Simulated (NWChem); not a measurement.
Molecule: CH3F3Si; SMILES C[Si](F)(F)F

All runs: NWChem. Medium grid unless said otherwise, to which SCAN and Minnesota functionals are sensitive. Structure relaxed at the PBE0/def2-SVP level. Hybrids' shares of exact exchange are those that their runs print; pure functionals count as 0. The functionals differ in more than this share.

```
row              share of exact exchange  highest occupied level (eV)
---------------  -----------------------  ---------------------------
PBE/def2-SVP                        0.00                        -8.76
r2SCAN/def2-SVP                     0.00                        -9.23
B3LYP/def2-SVP                      0.20                     withheld
PBE0/def2-SVP                       0.25                       -10.45
PW6B95/def2-SVP                     0.28                       -10.55
```

Task: Fit a straight line of the last column on the one before it, predict the withheld value, and compare with the run.

Result: 
1. Means of the 4 shown rows: x = 0.133, y = -9.748. Slope Σ(x − x̄)(y − ȳ)/Σ(x − x̄)² = -0.4003/0.07068 = -5.664; intercept -8.997.
2. The shown rows scatter about the line by 0.168 (root mean square); the largest residual is +0.24, at PBE/def2-SVP.
3. At x = 0.20 (B3LYP/def2-SVP; inside the shown range) the line gives -10.13.
4. The run gives -10.15, -0.02 from the line, 0.1 times the scatter.
